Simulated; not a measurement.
# Ti2Se: a trial structure relaxed, part 2 of 2

Aim: relax Ti2Se from this start, MoSi2 (C11b) type (I4/mmm, No. 139), and see where it ends.

DFT PBE, scalar-relativistic, plane waves, PAW.

## Step 4: Relaxing cell and atoms

The input, input.yaml:

```yaml
crystal:
  lattice:
    - [-1.6817948231, 1.6817948231, 4.2966444598]
    - [1.6817948231, -1.6817948231, 4.2966444598]
    - [1.6817948231, 1.6817948231, -4.2966444598]
  atoms:
    - { symbol: Ti, position: [0.6625785072, 0.6625785072, 0.0] }
    - { symbol: Ti, position: [0.3374214928, 0.3374214928, 0.0] }
    - { symbol: Se, position: [0.0, 0.0, 0.0] }
basis:
  ecutwfc: 420
kpoints:
  mp_grid: { grid: [20, 20, 20] }
hamiltonian:
  xc: pbe
scf:
  occupations: { method: gaussian, width: 0.1 }
output:
  forces: true
  stress: true
  eigenvalues: true
relax:
  adjacent_minimum: "off"
  f_tol: 0.01
  max_steps: 80
  cell: { stress_tol: 0.05 }
```

Started as:

```sh
dft run input.yaml --threads 1 --pin off --max-ram 2560MiB --backend cpu --events-out ev --progress --plain --runs-dir out
```

Output:

```text
Warning: RAYON_NUM_THREADS=1 ignored (pool sized by the plan → 1); use --threads N
basis.fft_grid_basis auto: the FFT boxes are laid along the combinations [[1, 0, 1], [0, 1, 1], [0, 0, 1]] of the cell's own vectors, 3.364, 3.364 and 4.911 Å long. The dense box has 24×24×36 points. Along the cell's own vectors, as sized, it would have 36×36×36, 2.25 times as many. Of the 16 symmetry operations that the crystal satisfies within crystal.symmetry.tolerance (time reversal apart; of a slab, those that keep its plane) the dense box along the cell's own vectors carries 16, and the one as laid loses 12 of those. basis.fft_grid_basis: typed keeps the cell's own vectors: state it where this run's energies or levels are differenced outside the engine with another run's, or held beside a run that keeps those vectors.
Engine: dft, aarch64-unknown-linux-gnu
Pseudopotentials: kind: paw
Pseudopotential: Ti, paw, valence charge 12, recommended cutoff 420 eV (normal), Ti.paw
Pseudopotential: Se, paw, valence charge 16, recommended cutoff 420 eV (normal), Se.paw
Functional definition: PBE
  parameter kappa = 0.804
  parameter beta = 0.06672455060314922
  exchange = pbe_x(kappa = kappa, mu = beta*pi^2/3)
  correlation = pbe_c(beta = beta)
Crystal: 3 atoms, lattice volume = 48.611 Å³
Basis set: ecut = 420 eV, 963 PW (Γ), FFT grids on a1+a3, a2+a3, a3, exchange–correlation on 48×48×72 points (8 copies of the dense FFT grid, shifted against one another)
Bands: 24, of which v1, the nominal top of the filled ones, is band 20 counted from 1 (19 counted from 0)
Symmetry: 16 space group operations
Space group: I4/mmm (ITA 139), of the structure as read, at distance tolerance 3.6e-5 Å
k-points: 641 of 8000
Non-local potential: Ti, projectors of the file, l = 0: 3, l = 1: 2, l = 2: 3, l = 3: 1
Non-local potential: Se, projectors of the file, l = 0: 2, l = 1: 2, l = 2: 3, l = 3: 1
PAW form: soft (Blöchl's): semilocal exchange-correlation on the pseudo side does not see the compensation charge
PAW one-centre angular grid: Ti, 590 points (default); XC on 64 Gauss nodes
PAW one-centre angular grid: Se, 590 points (default); XC on 64 Gauss nodes
Initial density: superposition of atomic densities (neutral atoms: chi_scale 0, normalization atom), corrected by the library's trained network
Initial wavefunctions: pseudopotential atomic-orbital guess
Functional: x = pbe(κ = 0.804, μ = 0.2195149727645171), c = pbe(β = 0.06672455060314922)
SCF iter   1: F=—  HF=-10470.114074 eV  |F-HF|=—  |Δ(HF+E_count)|=         —  Δρ=8.17e-3  dr2=4.14e-2  ethr=1.77e-3  ⟨swp⟩=4.8  Hψ=54278  notcnv=0
preconditioner: auto → Kerker (q_TF=auto, 2.641 Å⁻¹)  [metal: Δε(μ)=0.002 eV  Ē_g=5.907 eV  σ=0.100 eV  W_gap=0.01  n_scr=10 (ndim 8)  ℏωp=19.9 eV  f_vac=0.000  D(μ)=2.34/eV (n_scr^D=24)]
SCF iter   2: F=—  HF=-10470.107641 eV  |F-HF|=—  |Δ(HF+E_count)|=   6.43e-3  Δρ=4.51e-3  dr2=1.49e-2  ethr=1.03e-4  ⟨swp⟩=1.1  Hψ=20569  notcnv=0  defer=1
SCF iter   3: F=—  HF=-10470.104621 eV  |F-HF|=—  |Δ(HF+E_count)|=   3.02e-3  Δρ=7.99e-4  dr2=5.15e-4  ethr=3.72e-5  ⟨swp⟩=2.0  Hψ=18941  notcnv=0  defer=1
SCF iter   4: F=—  HF=-10470.104527 eV  |F-HF|=—  |Δ(HF+E_count)|=   9.39e-5  Δρ=2.07e-4  dr2=1.82e-5  ethr=1.29e-6  ⟨swp⟩=2.0  Hψ=19629  notcnv=0  defer=1
SCF iter   5: F=—  HF=-10470.104533 eV  |F-HF|=—  |Δ(HF+E_count)|=   6.19e-6  Δρ=6.14e-5  dr2=2.03e-6  ethr=4.56e-8  ⟨swp⟩=2.0  Hψ=26934  notcnv=0  defer=1
SCF iter   6: F=—  HF=-10470.104532 eV  |F-HF|=—  |Δ(HF+E_count)|=   9.05e-7  Δρ=2.64e-5  dr2=2.46e-7  ethr=5.06e-9  ⟨swp⟩=2.0  Hψ=26704  notcnv=0  defer=1
SCF iter   7: F=-10470.104532 eV  HF=-10470.104532 eV  |F-HF|=3.94e-9  |Δ(HF+E_count)|=   1.42e-8  Δρ=6.95e-6  dr2=1.83e-8  ethr=2.50e-10  ⟨swp⟩=4.4  Hψ=58255  notcnv=0
SCF 1 converged in 7 iterations: F = -10470.104532 eV  dr2 = 1.83e-8
relax step   1: F+E_penalty+E_count = -10470.10453226 eV  Δ(F+E_penalty+E_count) = +0.000e0 eV  max|allowed force component| = 8.542e-3 eV/Å  Δτ_max = 0.0000 Å  P = -0.014 GPa  Ω = 48.611 Å³  (7 SCF iters, dr2 threshold 1.00e-7 eV, accepted)
Initial density: handed on by an earlier stage of this run
Initial wavefunctions: pseudopotential atomic-orbital guess (no wavefunctions were taken with the density)
iter 1 solved again at ethr=4.75e-9 eV; its pass at ethr=3.10e-3 eV (dr2=1.90e-6 eV) is discarded
SCF iter   1: F=—  HF=-10470.104526 eV  |F-HF|=—  |Δ(HF+E_count)|=         —  Δρ=6.94e-6  dr2=1.83e-8  ethr=4.75e-9  ⟨swp⟩=3.0  Hψ=101007  notcnv=0
preconditioner: auto → Kerker (q_TF=auto, 2.641 Å⁻¹)  [metal: Δε(μ)=0.001 eV  Ē_g=5.932 eV  σ=0.100 eV  W_gap=0.01  n_scr=10 (ndim 8)  ℏωp=19.9 eV  f_vac=0.000  D(μ)=2.35/eV (n_scr^D=24)]
SCF iter   2: F=—  HF=-10470.104532 eV  |F-HF|=—  |Δ(HF+E_count)|=   6.56e-6  Δρ=4.66e-6  dr2=8.25e-9  ethr=4.58e-11  ⟨swp⟩=2.0  Hψ=25257  notcnv=0
SCF iter   3: F=—  HF=-10470.104532 eV  |F-HF|=—  |Δ(HF+E_count)|=   1.29e-9  Δρ=1.86e-6  dr2=1.63e-9  ethr=2.06e-11  ⟨swp⟩=1.0  Hψ=15392  notcnv=0
SCF iter   4: F=—  HF=-10470.104532 eV  |F-HF|=—  |Δ(HF+E_count)|=  4.00e-11  Δρ=2.68e-7  dr2=4.61e-11  ethr=4.06e-12  ⟨swp⟩=2.1  Hψ=25808  notcnv=0
iter 5 did not close the SCF: its close was put off for the readings that it lacked (scf_convergence_deferred on its scf_iter line)
SCF iter   5: F=-10470.104532 eV  HF=-10470.104532 eV  |F-HF|=0.00e0  |Δ(HF+E_count)|=  5.46e-12  Δρ=7.93e-8  dr2=3.75e-12  ethr=1.00e-12  ⟨swp⟩=1.0  Hψ=15384  notcnv=0
iter 6 did not close the SCF: its close was put off for the readings that it lacked (scf_convergence_deferred on its scf_iter line)
SCF iter   6: F=-10470.104532 eV  HF=-10470.104532 eV  |F-HF|=3.64e-12  |Δ(HF+E_count)|=    0.00e0  Δρ=2.05e-8  dr2=2.53e-13  ethr=1.00e-12  ⟨swp⟩=1.0  Hψ=15384  notcnv=0
iter 7 did not close the SCF: its close was put off for the readings that it lacked (scf_convergence_deferred on its scf_iter line)
SCF iter   7: F=-10470.104532 eV  HF=-10470.104532 eV  |F-HF|=1.82e-12  |Δ(HF+E_count)|=  1.82e-12  Δρ=6.92e-9  dr2=1.98e-14  ethr=1.00e-12  ⟨swp⟩=1.0  Hψ=15384  notcnv=0
iter 8 did not close the SCF: its close was put off for the readings that it lacked (scf_convergence_deferred on its scf_iter line)
SCF iter   8: F=-10470.104532 eV  HF=-10470.104532 eV  |F-HF|=0.00e0  |Δ(HF+E_count)|=  1.82e-12  Δρ=1.76e-9  dr2=1.61e-15  ethr=1.00e-12  ⟨swp⟩=1.0  Hψ=15384  notcnv=0
SCF iter   9: F=-10470.104532 eV  HF=-10470.104532 eV  |F-HF|=0.00e0  |Δ(HF+E_count)|=    0.00e0  Δρ=3.47e-10  dr2=5.50e-17  ethr=1.00e-12  ⟨swp⟩=2.0  Hψ=44099  notcnv=0
SCF 2 converged in 9 iterations: F = -10470.104532 eV  dr2 = 5.50e-17
relax step   2: F+E_penalty+E_count = -10470.10453227 eV  Δ(F+E_penalty+E_count) = -4.395e-9 eV  max|allowed force component| = 8.604e-3 eV/Å  Δτ_max = 0.0000 Å  P = -0.014 GPa  Ω = 48.611 Å³  stress off target by 3.74e-2 GPa  SCF on the basis re-selected at this cell (its energy is not comparable with the rows above)  (9 SCF iters)
basis re-selected at this cell: Δ(F+E_penalty+E_count) = -4.395e-9 eV, ΔP = +0.000 GPa vs the last step (what re-selecting the basis moved, of the pressure what is left beyond the Pulay correction that the steps carried, after the strain that the cell walked since its last selection, with what the two solves' SCF thresholds leave and, on support functions, any second-order correction that the steps lacked; it is no measure of the basis error at this ecutwfc). This SCF's stress stands 3.74e-2 GPa from its target on what of the cell is left free (relax.cell.stress_tol is 5.00e-2 GPa) and its largest allowed force component is 8.60e-3 eV/Å (relax.f_tol is 1.00e-2 eV/Å): within both
SCF converged after 9 iterations
Free energy (F): -10470.104532 eV
Harris-Foulkes:  -10470.104532 eV  (|F-HF|=0.00e0)
Internal energy: -10470.092776 eV  (E = F + TS)
E sigma→0 (E₀):  -10470.098654 eV
Entropy (-TS):   -0.011756 eV (-3.919 meV/atom)
Fermi energy:    15.454504 eV
--- Per-component energies (eV) ---
  E_band       = -569.389955
  E_kinetic    = 668.668030
  E_local      = -3477.879355  (includes V_loc(G=0)·N_el)
  E_nonlocal   = -575.991911
  E_hartree    = 1643.974807
  E_xc         = -301.202353
  E_vxc        = -345.077909  (∫ρ·V_xc dr)
  E_paw        = -4009.183814  (= ΣΔE_a)
  E_vpaw       = -127.058128  (= ΣTr[D̂ρ^β])
  E_aug_tail   = -0.000296  (compensation charges beyond the density's cutoff)
  E_ewald      = -4418.477884
  E_smearing   = -0.011756  (= −TS)
  E_closure    = 0.000000  (closes the sum)
  Σ components = -10470.104532   (vs F -10470.104532, Δ=0.00e0)
--- Forces (eV/Å), atoms counted from 1 ---
  atom   1  Ti     0.00000000     0.00000000     0.00860394
  atom   2  Ti     0.00000000     0.00000000    -0.00860394
  atom   3  Se    -0.00000000     0.00000000     0.00000000
  max |Σ_I F_I| component: 1.21e-17 eV/Å
--- Stress (GPa, compression-positive) ---
       -0.037378       0.000000       0.000000
        0.000000      -0.037378       0.000000
        0.000000      -0.000000       0.031512
  P = ⅓ Tr σ = -0.0144 GPa (-0.144 kbar)
--- Band table (eV; the first three rows and the last of 641) ---
  k-point 0: bands = ["-41.5408", "-41.3867", "-33.8579", "-33.8495", "-33.8495", "-33.8158", "-33.8152", "-17.9003", "-17.8984", "-17.8984", "-17.6615", "-17.6615", "-17.4407", "-0.2184", "9.3803", "12.1522", "12.1522", "13.2790", "13.6587", "15.2340", "15.8156", "16.0784", "16.4073", "16.4073"]
  k-point 1: bands = ["-41.5390", "-41.3879", "-33.8579", "-33.8495", "-33.8495", "-33.8157", "-33.8152", "-17.9029", "-17.9018", "-17.8959", "-17.6665", "-17.6623", "-17.4394", "-0.1787", "9.4226", "11.8879", "11.9657", "13.4814", "13.6782", "15.4285", "15.8540", "16.1545", "16.3471", "16.4093"]
  k-point 2: bands = ["-41.5337", "-41.3912", "-33.8577", "-33.8496", "-33.8495", "-33.8153", "-33.8153", "-17.9115", "-17.9110", "-17.8880", "-17.6802", "-17.6646", "-17.4360", "-0.0632", "9.5441", "11.3980", "11.5249", "13.7362", "13.7830", "15.8275", "15.8803", "16.1465", "16.4159", "16.5127"]
  k-point 640: bands = ["-41.5071", "-41.4210", "-33.8578", "-33.8495", "-33.8495", "-33.8158", "-33.8152", "-17.9301", "-17.9301", "-17.7231", "-17.6317", "-17.6293", "-17.6293", "0.0866", "8.0246", "12.5223", "12.5223", "12.9527", "13.6233", "16.0629", "16.1822", "16.1822", "16.5032", "17.5445"]
--- Relaxed structure (1 steps of the walk, 1 accepted, 1 SCFs on fresh bases) ---
  F+E_penalty+E_count = -10470.10453227 eV   max|allowed force component| = 8.604e-3 eV/Å   (the final SCF, on the basis selected at the relaxed cell)
  cell:  # Å, volume = 48.6111 Å³
    - [-1.6817948231, 1.6817948231, 4.2966444598]
    - [1.6817948231, -1.6817948231, 4.2966444598]
    - [1.6817948231, 1.6817948231, -4.2966444598]
  atoms:
    - { symbol: Ti, position: [0.6625785072, 0.6625785072, 0.0] }
    - { symbol: Ti, position: [0.3374214928, 0.3374214928, 0.0] }
    - { symbol: Se, position: [0.0, 0.0, 0.0] }
```

Run time: 72 s. Hardware: 1 thread of Arm Neoverse V2, shared host; peak memory 0.83 GiB.

Relaxation path:

```
step  E - E(step 1) (eV/cell)  largest force component (eV/Å)  pressure (GPa)  volume (Å³)
   1                   0.0000                          0.0085           -0.01        48.61
   2                   0.0000                          0.0086           -0.01        48.61
```

Step 1 is the start. Step 2 repeats the geometry before it on a plane-wave basis chosen anew for that cell, so its energy need not be comparable with the rows above.

Lengths and angles in the start's conventional setting:

|  | before | after | change |
| --- | --- | --- | --- |
| a (Å) | 3.364 | 3.364 | 0.0 % |
| b (Å) | 3.364 | 3.364 | 0.0 % |
| c (Å) | 8.593 | 8.593 | 0.0 % |
| volume (Å³/atom) | 16.20 | 16.20 | 0.0 % |
| shortest distance (Å) | 2.758 | 2.758 | 0.0 % |
| space group (0.01 Å) | I4/mmm | I4/mmm | same |

The run keeps the 16 symmetry operations of the start, so it could not have lowered the symmetry.

## Step 5: Results

The summary covers parts 1 to 2. Changes of volume or cell count from the first structure of part 1.

Formation energies count from the elements, computed with the same settings in runs not shown here.

```
                          quantity                                                                      value
               cell (conventional)  a = 3.364 Å, b = 3.364 Å, c = 8.593 Å, α = 90.00°, β = 90.00°, γ = 90.00°
                       space group                                                           I4/mmm (No. 139)
                            volume                                                              16.20 Å³/atom
                   gap on the mesh                                                               none (metal)
formation energy from the elements                                                             -0.562 eV/atom
```

In words: The space group stayed I4/mmm, and from the first guess the volume went from 17.74 to 16.20 Å³/atom. With -0.56 eV/atom it lies under the elements, which doesn't yet make it stable against other compounds of them.
